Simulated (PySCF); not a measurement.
**3-bromopyridine: a tour of settings**

Aim: see how 3-bromopyridine (`Brc1cccnc1`) answers to the choice of functional, basis, grid and SCF options.

Computed with PySCF 2.14.0, with density-fitted response routines of our own, on a single molecule in the gas phase. Atoms count from 0, in the outputs and in this text.

## Step 1: The molecule as given

11 atoms, charge 0, multiplicity 1; geometry from: GFN2-xTB.

Bonds of the start (Å): Br0–C1 1.90, C1–C2 1.39, C2–C3 1.39, C3–C4 1.39, C4–N5 1.32, N5–C6 1.32, C6–C1 1.39, C2–H7 1.08, C3–H8 1.08, C4–H9 1.08, C6–H10 1.08.

## Step 2: NMR shieldings: PBE0/pcSseg-1

What the job is given:

```
{"job": {"kind": "nmr", "xc": "PBE0", "basis": "pcSseg-1"}, "charge": 0, "multiplicity": 1}
Br     2.968708     0.873205    -0.088138
C      1.172387     0.250244    -0.037633
C      0.121342     1.152768     0.003121
C     -1.167656     0.646474     0.039312
C     -1.336173    -0.730734     0.034338
N     -0.326197    -1.582588    -0.005001
C      0.903707    -1.112074    -0.040419
H      0.307741     2.216105     0.006717
H     -2.017833     1.309700     0.070957
H     -2.320482    -1.177403     0.062979
H      1.699880    -1.843028    -0.072198
```

With the program's defaults for keys left out, this is: GIAO PBE0/pcSseg-1 NMR shielding, non-relativistic, gas phase.

Run with:

```sh
OMP_NUM_THREADS=1 python probes_run.py task.json out
```

One launch serves the whole session: the jobs run in the order shown.

What it wrote:

```text
coarse grid: 48240 points
cycle   1  E = -2820.9106011180  dE =  6.640e-02  |g| = 7.364e-01  |ddm| = 3.534e+00
cycle   2  E = -2820.8955661217  dE =  1.503e-02  |g| = 5.330e-01  |ddm| = 8.894e-01
cycle   3  E = -2820.9223560859  dE = -2.679e-02  |g| = 2.810e-01  |ddm| = 7.561e-01
cycle   4  E = -2820.9408364886  dE = -1.848e-02  |g| = 6.734e-02  |ddm| = 3.131e-01
cycle   5  E = -2820.9417099111  dE = -8.734e-04  |g| = 1.523e-02  |ddm| = 7.336e-02
cycle   6  E = -2820.9417704577  dE = -6.055e-05  |g| = 3.660e-03  |ddm| = 1.893e-02
cycle   7  E = -2820.9417731702  dE = -2.713e-06  |g| = 1.292e-03  |ddm| = 4.331e-03
final grid: 101600 points
cycle   8  E = -2820.9417635875  dE =  5.389e-07  |g| = 1.961e-03  |ddm| = 3.366e-03
cycle   9  E = -2820.9417618758  dE =  1.712e-06  |g| = 3.193e-03  |ddm| = 5.129e-03
cycle  10  E = -2820.9417645605  dE = -2.685e-06  |g| = 3.632e-04  |ddm| = 3.287e-03
cycle  11  E = -2820.9417645924  dE = -3.198e-08  |g| = 2.419e-05  |ddm| = 3.454e-04
cycle  12  E = -2820.9417645926  dE = -1.428e-10  |g| = 1.246e-05  |ddm| = 4.386e-05
converged SCF energy = -2820.9417645926

GIAO shielding tensors (ppm)
atom      isotropic    diamagn.    paramagn.     s11        s22        s33       span
  0 Br    2050.046    3121.432   -1071.386   1611.077   1627.300   2911.761   1300.684
  1 C       43.871     258.051    -214.181    -51.801     59.200    124.214    176.015
  2 C       41.485     249.069    -207.584    -65.424     30.466    159.413    224.837
  3 C       57.266     257.354    -200.087    -52.598     53.387    171.011    223.609
  4 C       33.234     250.565    -217.332    -75.326     24.502    150.526    225.852
  5 N      -98.134     329.227    -427.362   -408.488   -172.735    286.819    695.307
  6 C       29.378     246.201    -216.823    -71.467     30.707    128.895    200.362
  7 H       23.700      30.474      -6.775     19.167     22.090     29.841     10.674
  8 H       24.344      30.725      -6.382     21.492     23.793     27.746      6.254
  9 H       22.899      29.270      -6.371     19.111     23.028     26.557      7.446
 10 H       22.735      29.018      -6.283     17.565     21.023     29.618     12.053
```

Run time: 19 s. Hardware: 1 thread of Arm Neoverse V1, shared host; peak memory 0.71 GiB.

Shifts follow as δ = σ(reference) − σ, with reference shieldings (ppm) from runs at the same level and on the same kind of geometry: 1H TMS 31.72, 13C TMS 186.9, 15N NH3 267.7, 79Br HBr 2622. The references are single molecules in the gas phase, so shifts against H2O, NH3, PH3, H3PO4 or CFCl3 are not on the usual liquid scales and can be off by tens of ppm.

```
atoms                                         environment  σ (ppm)  δ (ppm)  δ scaled to CDCl3
   C6                 aromatic CH next to a ring nitrogen     29.4    157.5              151.9
   C4                 aromatic CH next to a ring nitrogen     33.2    153.7              148.1
   C2                                         aromatic CH     41.5    145.4              140.0
   C1                     aromatic carbon bearing bromine     43.9    143.1              122.9
   C3                                         aromatic CH     57.3    129.7              124.6
  H10  hydrogen on an aromatic CH next to a ring nitrogen    22.74     8.98               8.57
   H9  hydrogen on an aromatic CH next to a ring nitrogen    22.90     8.82               8.42
   H7                          hydrogen on an aromatic CH    23.70     8.02               7.66
   H8                          hydrogen on an aromatic CH    24.34     7.37               7.06
  Br0                                 bromine bonded to C     2050      572                  –
   N5                         pyridine-type ring nitrogen    -98.1    365.9                  –
```

The scaled column applies a straight-line fit of computed shieldings to shifts measured in CDCl3, with any fitted terms for Cl, Br or S neighbours (root-mean-square error 0.16 ppm for H, 1.9 ppm for C).

The run also stored atomic charges by several schemes (e):

| atoms | Mulliken | IAO | Hirshfeld | ESP fit |
| --- | --- | --- | --- | --- |
| Br0 | -0.08 | 0.01 | -0.01 | 0.02 |
| C1 | -0.34 | -0.09 | -0.01 | -0.74 |
| C2 | 0.14 | -0.13 | -0.04 | 0.58 |
| C3 | -0.18 | -0.17 | -0.04 | -0.74 |
| C4 | 0.16 | -0.01 | 0.02 | 0.61 |
| N5 | -0.41 | -0.26 | -0.15 | -0.79 |
| C6 | 0.29 | -0.01 | 0.01 | 0.79 |

Mayer bond orders: Br0–C1 1.04, C1–C2 1.35, C2–C3 1.42, C3–C4 1.39, C4–N5 1.46, N5–C6 1.49, C6–C1 1.32.

Ring of atoms C1, C2, C3, C4, N5, C6: NICS(0) -7.6, NICS(1) -10.9, NICS(1)zz -27.2 ppm (means of both faces).

## Step 3: TDDFT and polarisability: PBE0/def2-SVPD

The job, as its differences from that of step 2:

```diff
@@ -1,2 +1,2 @@
-{"job": {"kind": "nmr", "xc": "PBE0", "basis": "pcSseg-1"}, "charge": 0, "multiplicity": 1}
+{"job": {"kind": "uv", "xc": "PBE0", "basis": "def2-SVPD", "nstates": 6, "ntriplets": 2}, "charge": 0, "multiplicity": 1}
 Br     2.968708     0.873205    -0.088138
```

With the program's defaults for keys left out, this is: TDDFT PBE0/def2-SVPD, vertical, gas phase, core orbitals frozen in the response.

What it wrote:

```text
coarse grid: 48240 points
cycle   1  E = -2820.7507166175  dE =  1.454e-01  |g| = 2.970e-01  |ddm| = 9.046e+00
cycle   2  E = -2820.7323570279  dE =  1.836e-02  |g| = 4.089e-01  |ddm| = 3.183e+00
cycle   3  E = -2820.7709154125  dE = -3.856e-02  |g| = 9.278e-02  |ddm| = 1.884e+00
cycle   4  E = -2820.7728200017  dE = -1.905e-03  |g| = 3.452e-02  |ddm| = 3.050e-01
cycle   5  E = -2820.7731246308  dE = -3.046e-04  |g| = 8.064e-03  |ddm| = 1.069e-01
cycle   6  E = -2820.7731412720  dE = -1.664e-05  |g| = 2.726e-03  |ddm| = 3.355e-02
cycle   7  E = -2820.7731431589  dE = -1.887e-06  |g| = 6.496e-04  |ddm| = 9.180e-03
final grid: 101600 points
cycle   8  E = -2820.7731476140  dE =  1.942e-07  |g| = 1.120e-03  |ddm| = 1.776e-02
cycle   9  E = -2820.7731467807  dE =  8.333e-07  |g| = 2.064e-03  |ddm| = 9.133e-03
cycle  10  E = -2820.7731479537  dE = -1.173e-06  |g| = 1.181e-04  |ddm| = 6.376e-03
cycle  11  E = -2820.7731479571  dE = -3.351e-09  |g| = 1.070e-05  |ddm| = 3.187e-04
cycle  12  E = -2820.7731479571  dE = -3.729e-11  |g| = 3.663e-06  |ddm| = 6.068e-05
converged SCF energy = -2820.7731479571

Static polarisability (au): isotropic 84.076, principal 52.019 82.655 117.554

Singlet excitations
state   eV       nm        f      main configurations
  1   4.8216    257.1   0.00416   H-1->L 0.98
  2   5.1068    242.8   0.00000   H-1->L+1 0.99
  3   5.2449    236.4   0.04388   H->L 0.82, H-2->L+1 0.10
  4   5.6934    217.8   0.00009   H->L+2 0.97
  5   5.8395    212.3   0.13797   H->L+1 0.79, H-2->L 0.09
  6   6.2810    197.4   0.00016   H-3->L 0.96

Triplet excitations (Tamm-Dancoff, eV): 4.0992 4.1181
```

It took 27 s on 1 thread of Arm Neoverse V1, shared host; peak memory 0.77 GiB.

The orbitals next to the gap, with their largest atomic shares:

```csv
orbital,eV,atoms
HOMO−3,-8.68,"Br0 81 %, C1 8 %"
HOMO−2,-8.63,"C3 25 %, C2 23 %, N5 15 %"
HOMO−1,-7.73,"N5 56 %, C6 10 %, C4 10 %"
HOMO,-7.51,"Br0 38 %, C1 17 %, C4 14 %"
LUMO,-1.24,"C2 25 %, N5 22 %, C1 12 %"
LUMO+1,-0.93,"C1 19 %, C3 18 %, C6 18 %"
LUMO+2,-0.35,"Br0 60 %, C1 24 %"
```

With each of the 6 states as a Gaussian band of 0.4 eV half-width at 1/e, the curve within the window shown has maxima at 213 nm (ε 5,800) L/(mol cm). Beyond the last state computed it falls off for lack of states. The curve at chosen wavelengths:

```csv
nm,ε (L/mol/cm)
188,184
192,574
196,1385
201,3001
205,4427
209,5467
213,5803
217,5457
222,4515
226,3736
230,3112
234,2642
238,2261
243,1820
247,1476
251,1151
255,866
259,631
264,411
268,285
272,195
276,132
280,88
285,52
289,33
293,21
```

Ground-state properties from the same run:

```csv
property,computed
dipole moment (D),2.04
polarisability (Å³),12.46
HOMO–LUMO gap (eV),6.27
−ε(HOMO) (eV),7.51
```

## Step 4: Indirect couplings: BP86/pcSseg-1

The job, as its differences from that of step 3:

```diff
@@ -1,2 +1,2 @@
-{"job": {"kind": "uv", "xc": "PBE0", "basis": "def2-SVPD", "nstates": 6, "ntriplets": 2}, "charge": 0, "multiplicity": 1}
+{"job": {"kind": "j", "xc": "BP86", "basis": "pcSseg-1"}, "charge": 0, "multiplicity": 1}
 Br     2.968708     0.873205    -0.088138
```

With the program's defaults for keys left out, this is: BP86/pcSseg-1 indirect spin-spin coupling, non-relativistic, gas phase.

What it wrote:

```text
coarse grid: 48240 points
cycle   1  E = -2821.7658586627  dE = -1.593e-01  |g| = 9.106e-01  |ddm| = 3.603e+00
cycle   2  E = -2821.6768103194  dE =  8.905e-02  |g| = 8.814e-01  |ddm| = 1.635e+00
cycle   3  E = -2821.7602265170  dE = -8.342e-02  |g| = 4.771e-01  |ddm| = 1.617e+00
cycle   4  E = -2821.8144214181  dE = -5.419e-02  |g| = 1.636e-01  |ddm| = 6.297e-01
cycle   5  E = -2821.8201948797  dE = -5.773e-03  |g| = 5.409e-02  |ddm| = 2.094e-01
cycle   6  E = -2821.8209940929  dE = -7.992e-04  |g| = 1.544e-02  |ddm| = 7.295e-02
cycle   7  E = -2821.8210487240  dE = -5.463e-05  |g| = 4.755e-03  |ddm| = 1.680e-02
cycle   8  E = -2821.8210546313  dE = -5.907e-06  |g| = 1.446e-03  |ddm| = 6.434e-03
final grid: 101600 points
cycle   9  E = -2821.8210074719  dE =  2.865e-06  |g| = 3.421e-03  |ddm| = 5.381e-03
cycle  10  E = -2821.8209871327  dE =  2.034e-05  |g| = 9.127e-03  |ddm| = 1.294e-02
cycle  11  E = -2821.8210108273  dE = -2.369e-05  |g| = 5.098e-04  |ddm| = 9.465e-03
cycle  12  E = -2821.8210108950  dE = -6.770e-08  |g| = 1.373e-04  |ddm| = 6.357e-04
cycle  13  E = -2821.8210108992  dE = -4.196e-09  |g| = 3.179e-05  |ddm| = 1.345e-04
cycle  14  E = -2821.8210108995  dE = -2.719e-10  |g| = 3.799e-06  |ddm| = 3.792e-05
converged SCF energy = -2821.8210108995

Indirect spin-spin couplings (Hz)
  i      j    bonds     total        FC       PSO       DSO        SD
  1 C    2 C    1     78.988    85.118    -6.498     0.368         -
  1 C    3 C    2     -3.111    -3.265     0.097     0.057         -
  1 C    4 C    3     15.608    14.749     0.804     0.055         -
  1 C    5 N    2      2.664     2.606    -0.224    -0.011     0.293
  1 C    6 C    1     72.089    78.035    -6.334     0.388         -
  1 C    7 H    2     -4.036    -3.218    -0.844     0.026         -
  1 C    8 H    3      6.342     6.346     0.343    -0.346         -
  1 C    9 H    4     -1.186    -1.284     0.431    -0.334         -
  1 C   10 H    2      3.216     3.869    -0.677     0.025         -
  2 C    3 C    1     71.823    78.391    -6.828     0.260         -
  2 C    4 C    2     -2.395    -2.595     0.187     0.012         -
  2 C    5 N    3     -3.324    -2.095    -0.293     0.003    -0.939
  2 C    6 C    2     -0.168    -0.423     0.224     0.031         -
  2 C    7 H    1    155.993   154.664     0.226     1.104         -
  2 C    8 H    2     -0.716     0.481    -0.925    -0.272         -
  2 C    9 H    3      5.562     5.689     0.346    -0.473         -
  2 C   10 H    3      3.357     3.410     0.396    -0.450         -
  3 C    4 C    1     69.685    76.238    -6.810     0.257         -
  3 C    5 N    2      2.061     2.233    -0.345     0.014     0.159
  3 C    6 C    3     10.724    10.186     0.525     0.014         -
  3 C    7 H    2     -1.726    -0.609    -0.850    -0.267         -
  3 C    8 H    1    152.263   151.018     0.326     0.919         -
  3 C    9 H    2      7.206     8.222    -0.686    -0.331         -
  3 C   10 H    4     -1.933    -1.928     0.431    -0.436         -
  4 C    5 N    1     -8.279   -13.526     5.695    -0.097    -0.351
  4 C    6 C    2     -4.991    -4.797    -0.165    -0.029         -
  4 C    7 H    3      5.487     5.595     0.341    -0.449         -
  4 C    8 H    2      0.800     2.032    -0.941    -0.291         -
  4 C    9 H    1    168.517   167.443     0.074     1.000         -
  4 C   10 H    3      9.932    10.180     0.324    -0.572         -
  5 N    6 C    1     -7.744   -12.916     5.620    -0.106    -0.342
  5 N    8 H    3     -0.782    -0.845    -0.157     0.217     0.003
  5 N    9 H    2     -8.721    -9.843     1.049     0.114    -0.042
  5 N   10 H    2     -8.654    -9.697     1.009     0.092    -0.059
  6 C    7 H    3      3.290     3.326     0.393    -0.429         -
  6 C    8 H    4     -1.269    -1.262     0.417    -0.424         -
  6 C    9 H    3     10.509    10.742     0.346    -0.579         -
  6 C   10 H    1    177.047   175.856    -0.023     1.214         -
  7 H    8 H    3      6.245     6.264     0.230    -0.250         -
  7 H    9 H    4      0.828     1.040     1.577    -1.788         -
  7 H   10 H    4      1.576     1.924     1.626    -1.973         -
  8 H    9 H    3      2.709     2.852     0.324    -0.467         -
  8 H   10 H    5      0.383     0.651     1.603    -1.870         -
  9 H   10 H    4     -0.959    -0.710     1.678    -1.927         -
```

It took 26 s on 1 thread of Arm Neoverse V1, shared host; peak memory 0.6 GiB.

The basis is not made for couplings: without tight functions at the nuclei these values are rough.

A choice of the couplings up to four bonds, sorted by the number of bonds; isotopes 13C, 1H, 15N:

```csv
pair,bonds,J (Hz),Fermi contact (Hz),dihedral (°)
C6–H10,1,177.0,175.9,–
C4–H9,1,168.5,167.4,–
C2–H7,1,156.0,154.7,–
C3–H8,1,152.3,151.0,–
C1–C2,1,79.0,85.1,–
C1–C6,1,72.1,78.0,–
C2–C3,1,71.8,78.4,–
C3–C4,1,69.7,76.2,–
C4–N5,1,-8.3,-13.5,–
N5–H9,2,-8.7,-9.8,–
N5–H10,2,-8.7,-9.7,–
C3–H9,2,7.2,8.2,–
C4–C6,2,-5.0,-4.8,–
C1–H7,2,-4.0,-3.2,–
C1–H10,2,3.2,3.9,–
C1–C3,2,-3.1,-3.3,–
C1–N5,2,2.7,2.6,–
C2–C4,2,-2.4,-2.6,–
C1–C4,3,15.6,14.7,–
C3–C6,3,10.7,10.2,–
C6–H9,3,10.5,10.7,-180
C4–H10,3,9.9,10.2,-180
C1–H8,3,6.3,6.3,-180
H7–H8,3,6.2,6.3,0
C2–H9,3,5.6,5.7,180
C4–H7,3,5.5,5.6,-180
C2–H10,3,3.4,3.4,180
C3–H10,4,-1.9,-1.9,–
H7–H10,4,1.6,1.9,–
C6–H8,4,-1.3,-1.3,–
C1–H9,4,-1.2,-1.3,–
```

The spin-dipole term was solved for some atoms only; pairs without it lack that part.

The response was solved for the nuclei of C, H, N alone, so couplings that need other nuclei can be missing.

Quadrupole couplings from the field gradients of the same density:

```
atom  isotope  eQq/h (MHz)     η
 Br0     79Br        571.8  0.07
  N5      14N       -5.291  0.38
```

Joined with the shifts from before (PBE0/pcSseg-1, unscaled), the couplings predict the line list below for 300 MHz. Couplings to quadrupolar nuclei are left out.

1H NMR δ 8.98 (t, J = 1.3 Hz, 1H), 8.82 (dd, J = 2.7, 1.0 Hz, 1H), 8.02 (dd, J = 6.2, 1.6 Hz, 1H), 7.37 (dd, J = 6.2, 2.7 Hz, 1H).

## Step 5: Shielding tensors: PBE0/Sadlej pVTZ

The job, as its differences from that of step 4:

```diff
@@ -1,2 +1,2 @@
-{"job": {"kind": "j", "xc": "BP86", "basis": "pcSseg-1"}, "charge": 0, "multiplicity": 1}
+{"job": {"kind": "nmr", "xc": "PBE0", "basis": "Sadlej pVTZ", "pop": false, "scf": {"aux": "def2-universal-jkfit"}}, "charge": 0, "multiplicity": 1}
 Br     2.968708     0.873205    -0.088138
```

With the program's defaults for keys left out, this is: GIAO PBE0/Sadlej pVTZ NMR shielding, non-relativistic, gas phase.

What it wrote:

```text
final grid: 101600 points
cycle   1  E = -2821.2278643138  dE = -2.486e+00  |g| = 8.598e-01  |ddm| = 1.145e+04
cycle   2  E = -2821.2089272775  dE =  1.894e-02  |g| = 7.347e-01  |ddm| = 9.120e+00
cycle   3  E = -2821.2499705691  dE = -4.104e-02  |g| = 2.431e-01  |ddm| = 9.948e+00
cycle   4  E = -2821.2637774027  dE = -1.381e-02  |g| = 6.625e-02  |ddm| = 3.746e+00
cycle   5  E = -2821.2646186812  dE = -8.413e-04  |g| = 1.968e-02  |ddm| = 6.569e-01
cycle   6  E = -2821.2647190467  dE = -1.004e-04  |g| = 3.281e-03  |ddm| = 2.532e-01
cycle   7  E = -2821.2647210411  dE = -1.994e-06  |g| = 1.042e-03  |ddm| = 3.240e-02
cycle   8  E = -2821.2647212976  dE = -2.565e-07  |g| = 3.235e-04  |ddm| = 1.645e-02
cycle   9  E = -2821.2647213226  dE = -2.499e-08  |g| = 1.065e-04  |ddm| = 8.027e-03
cycle  10  E = -2821.2647213252  dE = -2.671e-09  |g| = 4.524e-05  |ddm| = 1.622e-03
cycle  11  E = -2821.2647213258  dE = -5.148e-10  |g| = 1.004e-05  |ddm| = 5.058e-04
converged SCF energy = -2821.2647213258

GIAO shielding tensors (ppm)
atom      isotropic    diamagn.    paramagn.     s11        s22        s33       span
  0 Br    2078.344    3138.821   -1060.477   1651.505   1672.968   2910.561   1259.056
  1 C       55.248     246.744    -191.496    -35.599     65.047    136.295    171.895
  2 C       55.393     295.050    -239.658    -43.790     42.380    167.589    211.378
  3 C       70.647     146.551     -75.904    -35.331     66.139    181.134    216.465
  4 C       39.837     449.217    -409.380    -60.458     33.356    146.612    207.069
  5 N      -67.985      31.203     -99.188   -378.606   -119.967    294.618    673.224
  6 C       35.856     399.208    -363.352    -57.121     36.626    128.063    185.185
  7 H       23.505      33.937     -10.432     19.241     21.269     30.004     10.763
  8 H       24.146       7.821      16.326     20.997     23.338     28.104      7.107
  9 H       22.828      61.669     -38.840     19.576     22.301     26.607      7.031
 10 H       22.872      55.109     -32.237     18.621     20.354     29.641     11.020
```

Run time: 38 s. Hardware: 1 thread of Arm Neoverse V1, shared host; peak memory 0.88 GiB.

This run: δ C6 161.5, C4 157.5, C1 142.1, C2 142.0, H9 9.26, H10 9.21 ppm.

[end of part 1 of 2]
